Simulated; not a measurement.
# CdBr2: the cost of one run

Method: reference: DFT, HSE06, plane waves, PAW.

The COD entry's cell or inner coordinates are ideal or old and differ from later refinements, so a difference from it is no clean test against experiment.

3 further runs of the same task are left out: 3 that didn't finish.

**1. The starting structure**

It takes space group R-3m (No. 166, trigonal). The conventional cell has a = 3.981 Å, b = 3.981 Å, c = 18.848 Å, α = 90.00°, β = 90.00°, γ = 120.00°. Cd (site symmetry -3m) is surrounded by 6 Br at 2.78 Å. Br (site symmetry 3m) has 3 Cd at 2.78 Å as nearest neighbours.

As a file:

```cif
data_structure
_symmetry_space_group_name_H-M 'P 1'
_symmetry_Int_Tables_number 1
_cell_length_a 6.6900
_cell_length_b 6.6900
_cell_length_c 6.6900
_cell_angle_alpha 34.620
_cell_angle_beta 34.620
_cell_angle_gamma 34.620
_cell_volume 86.24
loop_
_atom_site_label
_atom_site_type_symbol
_atom_site_fract_x
_atom_site_fract_y
_atom_site_fract_z
_atom_site_occupancy
Cd1 Cd 0.00000 0.00000 0.00000 1
Br1 Br 0.25025 0.25025 0.25025 1
Br2 Br 0.74975 0.74975 0.74975 1
```

**2. The reference run**

File input.yaml:

```yaml
crystal:
  lattice:
    - [1.9905408211, 1.1492392789, 6.2827940235]
    - [-1.9905408211, 1.1492392789, 6.2827940235]
    - [0.0, -2.2984785578, 6.2827940235]
  atoms:
    - { symbol: Cd, position: [0.0, 0.0, 0.0] }
    - { symbol: Br, position: [0.2502477753, 0.2502477753, 0.2502477753] }
    - { symbol: Br, position: [0.7497522247, 0.7497522247, 0.7497522247] }
kpoints:
  mp_grid: { grid: [4, 4, 4] }
hamiltonian:
  xc: hse06
scf:
  occupations: { method: fixed }
  n_extra_bands: 4
output:
  forces: true
  stress: true
  eigenvalues: true
```

On the command line:

```bash
> dft run input.yaml --threads 4 --pin off --max-ram 3686MiB --backend cpu --events-out ev --progress --plain --runs-dir out
```

What time and memory should one allow on 4 threads of an x86-64 CPU, shared host?

About 96 s, with a peak of 1.2 GiB.
